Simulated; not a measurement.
# KAs6: what a guessed cell relaxes into, part 4 of 4

The task: take a trial cell of KAs6 to zero force and stress.

DFT PBE, scalar-relativistic, plane waves, PAW.

## Step 5: Changed: ecutwfc 29.4 Ry

Contents of input.yaml:

```yaml
crystal:
  lattice:
    - [6.4438961581, 0.0, 0.0]
    - [0.0, 6.4438961581, 0.0]
    - [0.0, 0.0, 6.4438961581]
  atoms:
    - { symbol: K, position: [0.0, 0.0, 0.0] }
    - { symbol: As, position: [0.1958446294, 0.5, 0.5] }
    - { symbol: As, position: [0.5, 0.1958446294, 0.5] }
    - { symbol: As, position: [0.8041553706, 0.5, 0.5] }
    - { symbol: As, position: [0.5, 0.8041553706, 0.5] }
    - { symbol: As, position: [0.5, 0.5, 0.1958446294] }
    - { symbol: As, position: [0.5, 0.5, 0.8041553706] }
basis:
  ecutwfc: "29.4 Ry"
kpoints:
  mp_grid: { grid: [6, 6, 6] }
hamiltonian:
  xc: pbe
scf:
  occupations: { method: gaussian, width: 0.1 }
output:
  forces: true
  eigenvalues: true
  stress: true
```

The run is started by

```sh
$ dft run input.yaml --threads 1 --pin off --max-ram 2048MiB --backend cpu --events-out ev --progress --plain --runs-dir out
```

Standard output (excerpt; [...] marks lines left out):

```text
Warning: basis.ecutwfc = 400.00737781602356 eV is below the records' recommended 420 eV, and the density's cutoff is lower with it unless basis.ecutrho_ratio is high enough to keep the records' density cutoff: compare with a run at a higher cutoff
Warning: RAYON_NUM_THREADS=1 ignored (pool sized by the plan → 1); use --threads N
[...]
Pseudopotentials: kind: paw
Pseudopotential: K, paw, valence charge 9, recommended cutoff 420 eV (normal), K.paw
Pseudopotential: As, paw, valence charge 15, recommended cutoff 420 eV (normal), As.paw
Functional definition: PBE
[...]
  atom   1  K     -0.00000000    -0.00000000     0.00000000
  atom   2  As    -0.00016162     0.00000000     0.00000000
  atom   3  As    -0.00000000    -0.00016162     0.00000000
  atom   4  As     0.00016162    -0.00000000     0.00000000
  atom   5  As     0.00000000     0.00016162     0.00000000
  atom   6  As     0.00000000     0.00000000    -0.00016162
  atom   7  As     0.00000000     0.00000000     0.00016162
[...]
--- Stress (GPa, compression-positive) ---
       -0.003391       0.000000       0.000000
       -0.000000      -0.003391       0.000000
        0.000000       0.000000      -0.003391
  P = ⅓ Tr σ = -0.0034 GPa (-0.034 kbar)
--- Band table (eV; the first three rows and the last of 20) ---
[...]
```

Wall time 13 s (1 thread of Arm Neoverse V2, shared host); peak memory 0.55 GiB.

| run | ending | energy change | pressure (GPa) | gap (eV) | force (eV/Å) | cycles | time |
| --- | --- | --- | --- | --- | --- | --- | --- |
| step 4 | converged | 0 | 0.0 | 0.00 | 0.00 | - | 91 s |
| variant | converged | +0.2 meV/atom | 0.0 | 0.00 | 0.00 | 6 | 13 s |

Changing the cutoff leaves the energy as it was (+0.2 meV/atom).

## Step 6: Summary of results

What follows sums up all 4 parts. Changes of volume or cell count from the first structure of part 1.

| quantity | value |
| --- | --- |
| symmetry at the end (tolerance 0.05 Å) | space group Pm-3m (No. 221) |
| conventional cell | a = 6.444 Å, b = 6.444 Å, c = 6.444 Å, α = 90.00°, β = 90.00°, γ = 90.00° |
| volume | 38.23 Å³/atom |
| energy over the elements | +0.39 eV/atom |
| gap on the mesh | none (metal) |

What this shows: The space group Pm-3m (No. 221) is kept, and the volume per atom grows by 59.8 % from the first guess. The formation energy is positive, so the separate elements lie lower. No finished test with a distortion of lower symmetry is shown, so the end may be a saddle point.
